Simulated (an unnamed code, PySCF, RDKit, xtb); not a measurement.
# TiI2Cl2: which of the isomers drawn lies lowest?

Which of a sample of isomers of TiI2Cl2 is the most stable in the gas at 298.15 K, and what are its properties? The sample is small against all isomers, and the most stable one of this formula need not be in it. One structure proposed beforehand is put among the starts (marked given), to see whether the search confirms or beats it.

The funnel: GFN2-xTB relaxations, single points with a density functional, relaxations at PBE0-D4/def2-SVP, harmonic vibrations (at GFN2-xTB), and a last energy at a higher level. All values are calculated.

1 further run of the same task is left out (set aside as unsound or not needed).

### Step 1. Possible bonding patterns

Isomers were drawn by moving bonds and hydrogen atoms under normal valences; this is a sample, not all of them. O–O, O–halogen and N–halogen bonds and N–N–N chains are not drawn. That gives 1 candidate.

```csv
label,SMILES,spin
c920,[Cl][Ti]([Cl])([I])[I],singlet
```

Candidates are built by distance geometry, with a force field where one applies, in up to four conformers (letters a to d). 6 more come from a given structure, shaken or with two atoms exchanged.

### Step 2. Search with GFN2-xTB

All 8 starts are relaxed the same way. One of them, c033 (given structure shaken), in full:

start.xyz

```xyz
5
c033
Cl    -0.528530    -0.204118     2.509026
Cl     2.261715    -1.795905    -1.012264
I     -2.276815    -0.617677    -1.519985
I      0.407170     2.754027    -0.208794
Ti     0.095367    -0.038995    -0.086332
```

Started as:

```console
xtb start.xyz --gfn 2 --opt
```

Log, shortened:

```text
* xtb version 6.7.1
[...]
          :  # basis functions                  50          :
[...]
          :  # electrons                        32          :
[...]
          :  Hamiltonian                  GFN2-xTB          :
[...]
          :  net charge                          0          :
          :  unpaired electrons                  0          :
[...]
   *** convergence criteria satisfied after 21 iterations ***
[...]
   *** GEOMETRY OPTIMIZATION CONVERGED AFTER 14 ITERATIONS ***
[...]
   *** convergence criteria satisfied after 3 iterations ***
[...]
         ::                     SUMMARY                     ::
         :::::::::::::::::::::::::::::::::::::::::::::::::::::
         :: total energy             -18.593406118800 Eh    ::
         :: gradient norm              0.000143035231 Eh/a0 ::
         :: HOMO-LUMO gap              2.099457609967 eV    ::
         ::.................................................::
         :: SCC energy               -18.639241645487 Eh    ::
         :: -> isotropic ES            0.042453476064 Eh    ::
         :: -> anisotropic ES         -0.009455227847 Eh    ::
         :: -> anisotropic XC         -0.024945507699 Eh    ::
         :: -> dispersion             -0.007407715083 Eh    ::
         :: repulsion energy           0.045835526687 Eh    ::
         :: add. restraining           0.000000000000 Eh    ::
         :: total charge              -0.000000000000 e     ::
         :::::::::::::::::::::::::::::::::::::::::::::::::::::
[...]
        16        2.0000           -0.4548336             -12.3767 (HOMO)
        17                         -0.3776800             -10.2772 (LUMO)
[...]
     #   Z          covCN         q      C6AA      α(0)
     1  17          0.766    -0.248   106.839    15.811
     2  17          0.766    -0.248   106.843    15.812
     3  53          0.839    -0.164   383.901    33.824
     4  53          0.839    -0.164   383.907    33.824
     5  22          3.158     0.825   105.289    25.056
[...]
     #   Z sym  total        # sym  WBO       # sym  WBO       # sym  WBO
 ---------------------------------------------------------------------------
     1  17      1.343 --     5      1.229
     2  17      1.343 --     5      1.229
     3  53      1.305 --     5      1.187
     4  53      1.304 --     5      1.187
     5  22      4.831 --     1      1.229     2      1.229     3      1.187
                             4      1.187
 ---------------------------------------------------------------------------
[...]
molecular dipole:
                 x           y           z       tot (Debye)
 q only:       -0.099       0.119      -0.108
   full:        1.196      -1.463       1.324       5.864
molecular quadrupole (traceless):
[...]
          | TOTAL ENERGY              -18.593406118800 Eh   |
          | GRADIENT NORM               0.000143035231 Eh/α |
          | HOMO-LUMO GAP               2.099457609967 eV   |
           -------------------------------------------------
[...]
```

### Step 3. What the search left

7 of the 8 relaxations converged; 5 ended on a minimum already found. 2 distinct structures remain:

```csv
label,start,SMILES after,spin,energy (kcal/mol)
c033,altered,[Cl][Ti]([Cl])([I])[I],singlet,0.0
c203,altered,[Cl][Ti]([Cl])([I])[I] ‡,triplet,58.4
```

‡ marks the bonded skeleton alone, with all bonds drawn single: no Lewis structure was assigned that passes a check against the bond lengths.

GFN2-xTB has no spin polarisation, so it can't rank spin states and is rough for open shells.

### Step 4. Second filter: single points

A choice of the minima (the low ones first, few conformers of a pattern, up to a cap) and the lowest that fell apart get a single point at r2SCAN-D4/def2-SVP on the tight-binding geometry, and one at HF/STO-3G for comparison. The lowest singlets are also tried as triplets at the same geometry (label ending in t). The first, c033:

input.yaml

```yaml
crystal:
  periodic: [false, false, false]
  atoms:
    - symbol: Cl
      position_ang: [-0.304535, -0.440693, 2.050273]
    - symbol: Cl
      position_ang: [1.689479, -1.233005, -0.627986]
    - symbol: I
      position_ang: [-2.070663, -0.646316, -1.401462]
    - symbol: I
      position_ang: [0.586293, 2.479522, -0.349340]
    - symbol: Ti
      position_ang: [0.058333, -0.062176, 0.010166]
basis:
  gaussian:
    orbitals: def2-SVP
scf:
  lower_state_search: off
hamiltonian:
  xc: {name: r2SCAN}
  dispersion: d4
output: {orbitals: {seedname: orbitals}}
```

Started as:

```console
dft run input.yaml --threads 2 --pin off --max-ram 5220MiB --events-out events.jsonl --progress --plain --runs-dir runs
```

Log:

```text
Warning: RAYON_NUM_THREADS=2 ignored (pool sized by the plan → 2); use --threads N
Functional definition: r2SCAN
  name "r2SCAN"
  parameter k0 = 0.174
  parameter k1 = 0.065
  parameter a1 = 4.9479
  exchange = r2scan_x(k0 = k0, k1 = k1, a1 = a1)
  correlation = r2scan_c
these checks for a lower state are left out or cut short: stability, starts, cluster_reference, orbital_swaps, neighbouring_geometries, increment
1402 factors; their error is unknown
mean field evaluation 1: about -64362.2310 eV, gradient 1.6e1 eV
mean field evaluation 2: about -64355.5896 eV, gradient 4.6e1 eV
mean field evaluation 4: about -64361.8536 eV, gradient 2.1e1 eV
mean field evaluation 8: about -64362.8499 eV, gradient 2.3e-5 eV
mean field -64362.84991780 eV, -2365.2911077724 hartree, gradient 1.6e-6 eV, S^2 0.000000; 0 other end points of the search recorded, 0 dependent functions left out
reference -64362.84994778 eV, -2365.2911088744 hartree; 53, 53 occupied and 66, 66 virtual orbitals, 1402 factors
Total energy: -64362.91631163 eV, -2365.2935477007 hartree
Checks for a lower state left out: stability, starts, cluster_reference, orbital_swaps, neighbouring_geometries, increment
```

Wall time 4.8 s (2 threads of Arm Neoverse V1, shared host); peak memory 0.18 GiB.

Relative energies in kcal/mol, each column from its lowest structure that stays in one piece:

```csv
label,SMILES,spin,GFN2-xTB,HF/STO-3G,r2SCAN-D4/def2-SVP
c033,[Cl][Ti]([Cl])([I])[I],singlet,0.0,0.0,0.0
c203,[Cl][Ti]([Cl])([I])[I] ‡,triplet,58.4,77.1,39.6
c033t,[Cl][Ti]([Cl])([I])[I],triplet,–,–,54.9
```

‡ marks the bonded skeleton alone, with all bonds drawn single: no Lewis structure was assigned that passes a check against the bond lengths.

### Step 5. Refinement at PBE0-D4/def2-SVP

3 candidates are relaxed at PBE0-D4/def2-SVP (chosen among the lowest in one piece, with other spins of them). The first, c033:

input.yaml

```yaml
basis:
  gaussian:
    orbitals: def2-SVP
crystal:
  periodic: [false, false, false]
  atoms:
    - {symbol: Cl, position_ang: [-0.304535, -0.440693, 2.050273]}
    - {symbol: Cl, position_ang: [1.689479, -1.233005, -0.627986]}
    - {symbol: I, position_ang: [-2.070663, -0.646316, -1.401462]}
    - {symbol: I, position_ang: [0.586293, 2.479522, -0.349340]}
    - {symbol: Ti, position_ang: [0.058333, -0.062176, 0.010166]}
hamiltonian:
  xc: {name: PBE0}
  dispersion: d4
relax:
  f_tol: 0.006
scf:
  lower_state_search: off
```

Started as:

```console
dft run input.yaml --threads 2 --pin off --max-ram 5220MiB --events-out events.jsonl --progress --plain --runs-dir runs
```

Log, shortened:

```text
Warning: RAYON_NUM_THREADS=2 ignored (pool sized by the plan → 2); use --threads N
[...]
Functional definition: PBE0
  name "PBE0"
[...]
1484 factors; integrals over basis functions are off by at most 2.2e-4 eV
[...]
mean field -64345.09927137 eV, -2364.6387835481 hartree, gradient 2.2e-6 eV, S^2 0.000000; 0 other end points of the search recorded, 0 dependent functions left out
[...]
reference -64345.09933121 eV, -2364.6387857472 hartree; 53, 53 occupied and 66, 66 virtual orbitals, 1484 factors
relax step   1: F+E_penalty+E_count = -64345.37024022 eV  Δ(F+E_penalty+E_count) = +0.000e0 eV  max|allowed force component| = 1.190e0 eV/Å  Δτ_max = 0.0000 Å  (18 SCF iters, accepted)
[...]
relax step   4: F+E_penalty+E_count = -64345.48815673 eV  Δ(F+E_penalty+E_count) = -1.135e-3 eV  max|allowed force component| = 6.631e-3 eV/Å  Δτ_max = 0.0092 Å  (24 SCF iters, accepted)
[...]
relax step   5: F+E_penalty+E_count = -64345.48816300 eV  Δ(F+E_penalty+E_count) = -6.264e-6 eV  max|allowed force component| = 4.729e-4 eV/Å  Δτ_max = 0.0014 Å  (15 SCF iters, accepted)
Total energy: -64345.48822311 eV, -2364.6530772609 hartree
Atom 0 at    -0.344008    -0.415040     2.074521 Å, force     0.000064    -0.000214     0.000473 eV/Å
Atom 1 at     1.705035    -1.229641    -0.678407 Å, force     0.000394    -0.000346     0.000031 eV/Å
Atom 2 at    -2.010845    -0.624074    -1.363827 Å, force    -0.000116     0.000467    -0.000224 eV/Å
Atom 3 at     0.566413     2.408382    -0.342852 Å, force    -0.000388     0.000149    -0.000332 eV/Å
Atom 4 at     0.042312    -0.042295    -0.007784 Å, force     0.000045    -0.000055     0.000052 eV/Å
Dipole moment:    -0.056500     0.069058    -0.062489 e Å
Checks for a lower state left out: stability, starts, cluster_reference, orbital_swaps, neighbouring_geometries, increment
```

Wall time 24 s (2 threads of Arm Neoverse V1, shared host); peak memory 0.33 GiB.

Energy change by step (eV): 0.0000, -0.0998, -0.1168, -0.1179, -0.1179.

After the run. Bond lengths: Cl1–Ti5 2.150 Å, Cl2–Ti5 2.150 Å, I3–Ti5 2.528 Å, I4–Ti5 2.528 Å. Angles: Cl1–Ti5–Cl2 110.2°, Cl1–Ti5–I3 109.5°, Cl1–Ti5–I4 109.5°, Cl2–Ti5–I3 109.5°, Cl2–Ti5–I4 109.5°, I3–Ti5–I4 108.7°.

### Step 6. After refinement

```csv
label,spin,r2SCAN-D4/def2-SVP (kcal/mol),"PBE0-D4/def2-SVP, relaxed (kcal/mol)",time,note
c033,singlet,0.0,0.0,24 s,
c033t,triplet,54.9,30.6,2.3 min,same minimum as c203
c203,triplet,39.6,30.6,81 s,
```

c033: Bond lengths: Cl1–Ti5 2.150 Å, Cl2–Ti5 2.150 Å, I3–Ti5 2.528 Å, I4–Ti5 2.528 Å. Angles: Cl1–Ti5–Cl2 110.2°, Cl1–Ti5–I3 109.5°, Cl1–Ti5–I4 109.5°, Cl2–Ti5–I3 109.5°, Cl2–Ti5–I4 109.5°, I3–Ti5–I4 108.7°.

c033t: Bond lengths: Cl1–Ti5 2.185 Å, Cl2–Ti5 2.185 Å, I3–Ti5 2.725 Å, I4–Ti5 2.725 Å. Angles: Cl1–Ti5–Cl2 120.9°, Cl1–Ti5–I3 113.3°, Cl1–Ti5–I4 113.3°, Cl2–Ti5–I3 113.3°, Cl2–Ti5–I4 113.3°, I3–Ti5–I4 73.1°.

c203: Bond lengths: Cl1–Ti5 2.185 Å, Cl2–Ti5 2.185 Å, I3–Ti5 2.725 Å, I4–Ti5 2.726 Å. Angles: Cl1–Ti5–Cl2 121.0°, Cl1–Ti5–I3 113.3°, Cl1–Ti5–I4 113.3°, Cl2–Ti5–I3 113.3°, Cl2–Ti5–I4 113.4°, I3–Ti5–I4 73.1°.

### Step 7. Harmonic analysis of the finalists

The lowest few in one piece go on as finalists. In this search the thermal terms come from GFN2-xTB at its own nearest minimum. The first, c033:

start.xyz

```xyz
5
c033
Cl    -0.344008    -0.415040     2.074521
Cl     1.705035    -1.229641    -0.678407
I     -2.010845    -0.624074    -1.363827
I      0.566413     2.408382    -0.342852
Ti     0.042312    -0.042295    -0.007784
```

Started as:

```console
xtb start.xyz --gfn 2 --ohess tight
```

Log, shortened:

```text
* xtb version 6.7.1
[...]
          :  # basis functions                  50          :
[...]
          :  # electrons                        32          :
[...]
          :  Hamiltonian                  GFN2-xTB          :
[...]
          :  net charge                          0          :
          :  unpaired electrons                  0          :
[...]
   *** convergence criteria satisfied after 16 iterations ***
[...]
   *** GEOMETRY OPTIMIZATION CONVERGED AFTER 8 ITERATIONS ***
[...]
   *** convergence criteria satisfied after 3 iterations ***
[...]
         ::                     SUMMARY                     ::
         :::::::::::::::::::::::::::::::::::::::::::::::::::::
         :: total energy             -18.593406135192 Eh    ::
         :: gradient norm              0.000138769716 Eh/a0 ::
         :: HOMO-LUMO gap              2.099830555286 eV    ::
         ::.................................................::
         :: SCC energy               -18.639264575555 Eh    ::
         :: -> isotropic ES            0.042448602210 Eh    ::
         :: -> anisotropic ES         -0.009452506909 Eh    ::
         :: -> anisotropic XC         -0.024943644433 Eh    ::
         :: -> dispersion             -0.007407861675 Eh    ::
         :: repulsion energy           0.045858440362 Eh    ::
         :: add. restraining           0.000000000000 Eh    ::
         :: total charge               0.000000000000 e     ::
         :::::::::::::::::::::::::::::::::::::::::::::::::::::
[...]
        16        2.0000           -0.4548333             -12.3766 (HOMO)
        17                         -0.3776657             -10.2768 (LUMO)
[...]
     #   Z          covCN         q      C6AA      α(0)
     1  17          0.766    -0.248   106.840    15.811
     2  17          0.766    -0.248   106.840    15.811
     3  53          0.839    -0.164   383.910    33.825
     4  53          0.839    -0.164   383.899    33.824
     5  22          3.158     0.825   105.289    25.056
[...]
          | TOTAL ENERGY              -18.593406135196 Eh   |
          | TOTAL ENTHALPY            -18.580119216255 Eh   |
          | TOTAL FREE ENERGY         -18.626804184023 Eh   |
          | GRADIENT NORM               0.000138767098 Eh/α |
[...]
```

### Step 8. Zero-point energy and free-energy terms

As xtb prints them, at 298.15 K, with its own treatment of low modes:

```csv
label,SMILES,spin,lowest mode (cm⁻¹),zero-point (kcal/mol),G − E (kcal/mol)
c033,[Cl][Ti]([Cl])([I])[I],singlet,53,2.6,-21.0
c203,[Cl][Ti]([Cl])([I])[I] ‡,triplet,34,2.2,-21.8
```

‡ marks the bonded skeleton alone, with all bonds drawn single: no Lewis structure was assigned that passes a check against the bond lengths.

### Step 9. Energies at the top level

Single points at CCSD(T)/def2-SVP + MP2/def2-TZVPP - MP2/def2-SVP on the refined geometries decide the order.

c033, CCSD(T)/def2-SVP:

input.yaml

```yaml
crystal:
  periodic: [false, false, false]
  atoms:
    - symbol: Cl
      position_ang: [-0.344008, -0.415040, 2.074521]
    - symbol: Cl
      position_ang: [1.705035, -1.229641, -0.678407]
    - symbol: I
      position_ang: [-2.010845, -0.624074, -1.363827]
    - symbol: I
      position_ang: [0.566413, 2.408382, -0.342852]
    - symbol: Ti
      position_ang: [0.042312, -0.042295, -0.007784]
basis:
  gaussian:
    orbitals: def2-SVP
correlation:
  method: ccsd_t
  frozen_orbitals: {I: 4, Ti: 5, Cl: 5}
```

Started as:

```console
dft run input.yaml --threads 2 --pin off --max-ram 5220MiB --events-out events.jsonl --progress --plain --runs-dir runs
```

Log, shortened:

```text
Warning: RAYON_NUM_THREADS=2 ignored (pool sized by the plan → 2); use --threads N
Functional definition: HF
  name "HF"
[...]
1335 factors; integrals over basis functions are off by at most 7.8e-4 eV
[...]
mean field -64233.02098062 eV, -2360.5199823322 hartree, gradient 3.2e-6 eV, S^2 0.000000; 0 other end points of the search recorded, 0 dependent functions left out
23 core orbitals not correlated: weight in the atoms' cores, before any rotation towards them, 1.000 or more for the frozen orbitals, at most 0.000 for the correlated occupied ones
reference -64233.02098062 eV, -2360.5199823322 hartree; 30, 30 occupied and 66, 66 virtual orbitals, 1335 factors
second order -23.16864539 eV of doubles, -0.00000000 eV of singles
cycle   1  -21.21561463 eV  change     2.0e0 eV  update   3.9e-1
[...]
cycle  14  -23.00974103 eV  change   -1.1e-6 eV  update   2.0e-5
perturbative correction -1.43573256 eV, -0.0527621982 hartree
Total energy: -64257.46645420 eV, -2361.4183369168 hartree
```

Run time: 15 s. Hardware: 2 threads of Arm Neoverse V1, shared host; peak memory 0.56 GiB.

### Step 10. c033 at MP2/def2-TZVPP

input.yaml

```yaml
basis:
  gaussian:
    orbitals: def2-TZVPP
crystal:
  periodic: [false, false, false]
  atoms:
    - {symbol: Cl, position_ang: [-0.344008, -0.415040, 2.074521]}
    - {symbol: Cl, position_ang: [1.705035, -1.229641, -0.678407]}
    - {symbol: I, position_ang: [-2.010845, -0.624074, -1.363827]}
    - {symbol: I, position_ang: [0.566413, 2.408382, -0.342852]}
    - {symbol: Ti, position_ang: [0.042312, -0.042295, -0.007784]}
correlation:
  method: mp2
  frozen_orbitals: {I: 4, Ti: 5, Cl: 5}
```

Started as:

```console
dft run input.yaml --threads 2 --pin off --max-ram 5220MiB --events-out events.jsonl --progress --plain --runs-dir runs
```

Log:

```text
Warning: RAYON_NUM_THREADS=2 ignored (pool sized by the plan → 2); use --threads N
[... 2 set-up lines as earlier in the session ...]
  exchange = exact_x
  correlation = 0
1900 factors; integrals over basis functions are off by at most 7.0e-4 eV
mean field evaluation 1: about -64239.8425 eV, gradient 4.5e1 eV
mean field evaluation 2: about -64240.0009 eV, gradient 4.5e1 eV
mean field evaluation 4: about -64245.2982 eV, gradient 1.2e1 eV
mean field evaluation 8: about -64245.6422 eV, gradient 9.8e-1 eV
mean field evaluation 16: about -64245.6549 eV, gradient 1.6e-6 eV
mean field -64245.65491355 eV, -2360.9842708040 hartree, gradient 1.8e-6 eV, S^2 0.000000; 0 other end points of the search recorded, 0 dependent functions left out
23 core orbitals not correlated: weight in the atoms' cores, before any rotation towards them, 1.000 or more for the frozen orbitals, at most 0.000 for the correlated occupied ones
reference -64245.65491355 eV, -2360.9842708040 hartree; 30, 30 occupied and 195, 195 virtual orbitals, 1900 factors
second order -49.92658907 eV of doubles, -0.00000000 eV of singles
Total energy: -64295.58150262 eV, -2362.8190391109 hartree
```

Run time: 15 s. Hardware: 2 threads of Arm Neoverse V1, shared host; peak memory 0.87 GiB.

### Step 11. c203 at CCSD(T)/def2-SVP

input.yaml

```yaml
crystal:
  periodic: [false, false, false]
  atoms:
    - symbol: Cl
      position_ang: [-0.790728, -0.490066, 2.418279]
    - symbol: Cl
      position_ang: [2.014473, -1.337334, -0.005233]
    - symbol: I
      position_ang: [-1.586369, -0.161873, -1.604201]
    - symbol: I
      position_ang: [0.161312, 2.310527, -0.438604]
    - symbol: Ti
      position_ang: [0.175857, -0.258116, 0.472648]
basis:
  gaussian:
    orbitals: def2-SVP
magnetization:
  spin_polarized: true
  initial_magnetization: 2
correlation:
  method: ccsd_t
  frozen_orbitals: {I: 4, Ti: 5, Cl: 5}
scf:
  omitted_lower_state_checks: [cluster_reference]
```

Started as:

```console
dft run input.yaml --threads 2 --pin off --max-ram 5220MiB --events-out events.jsonl --progress --plain --runs-dir runs
```

Log, shortened:

```text
Warning: RAYON_NUM_THREADS=2 ignored (pool sized by the plan → 2); use --threads N
[... 2 set-up lines as earlier in the session ...]
[...]
1336 factors; integrals over basis functions are off by at most 8.5e-4 eV
[...]
mean field -64233.77930016 eV, -2360.5478500616 hartree, gradient 2.8e-6 eV, S^2 2.021202; 9 other end points of the search recorded, 0 dependent functions left out
23 core orbitals not correlated: weight in the atoms' cores, before any rotation towards them, 1.000 or more for the frozen orbitals, at most 0.000 for the correlated occupied ones
reference -64233.77930016 eV, -2360.5478500616 hartree; 31, 29 occupied and 65, 67 virtual orbitals, 1336 factors
second order -20.03283235 eV of doubles, -0.00000000 eV of singles
cycle   1  -20.55235386 eV  change   -5.2e-1 eV  update   1.7e-1
[...]
cycle  15  -21.28685311 eV  change    7.6e-6 eV  update   5.1e-5
perturbative correction -0.76071564 eV, -0.0279557842 hartree
Total energy: -64255.82686892 eV, -2361.3580832690 hartree
Checks for a lower state left out: cluster_reference
```

Run time: 3 min. Hardware: 2 threads of Arm Neoverse V1, shared host; peak memory 1.8 GiB.

### Step 12. The ranking

Energies in kcal/mol from c033; G adds the thermal terms to the CCSD(T)/def2-SVP + MP2/def2-TZVPP - MP2/def2-SVP energy. The columns left of the relaxed level are at the tight-binding geometries.

```csv
label,SMILES,spin,HF/STO-3G,r2SCAN-D4/def2-SVP,PBE0-D4/def2-SVP,HF/def2-SVP,MP2/def2-SVP,CCSD(T)/def2-SVP + MP2/def2-TZVPP - MP2/def2-SVP,G,share at equilibrium,T1
c033,[Cl][Ti]([Cl])([I])[I],singlet,0.0,0.0,0.0,0.0,0.0,0.0,0.0,100.0 %,0.021
c203,[Cl][Ti]([Cl])([I])[I] ‡,triplet,77.1,39.6,30.6,-17.5,54.8,40.5,39.6,< 0.1 %,0.017
```

‡ marks the bonded skeleton alone, with all bonds drawn single: no Lewis structure was assigned that passes a check against the bond lengths.

Lowest found: c033, `[Cl][Ti]([Cl])([I])[I]`, a singlet. Bond lengths: Cl1–Ti5 2.150 Å, Cl2–Ti5 2.150 Å, I3–Ti5 2.528 Å, I4–Ti5 2.528 Å. Angles: Cl1–Ti5–Cl2 110.2°, Cl1–Ti5–I3 109.5°, Cl1–Ti5–I4 109.5°, Cl2–Ti5–I3 109.5°, Cl2–Ti5–I4 109.5°, I3–Ti5–I4 108.7°.

```xyz
5

Cl   -0.3440   -0.4150    2.0745
Cl    1.7050   -1.2296   -0.6784
I    -2.0108   -0.6241   -1.3638
I     0.5664    2.4084   -0.3429
Ti    0.0423   -0.0423   -0.0078
```

[end of part 1 of 2]
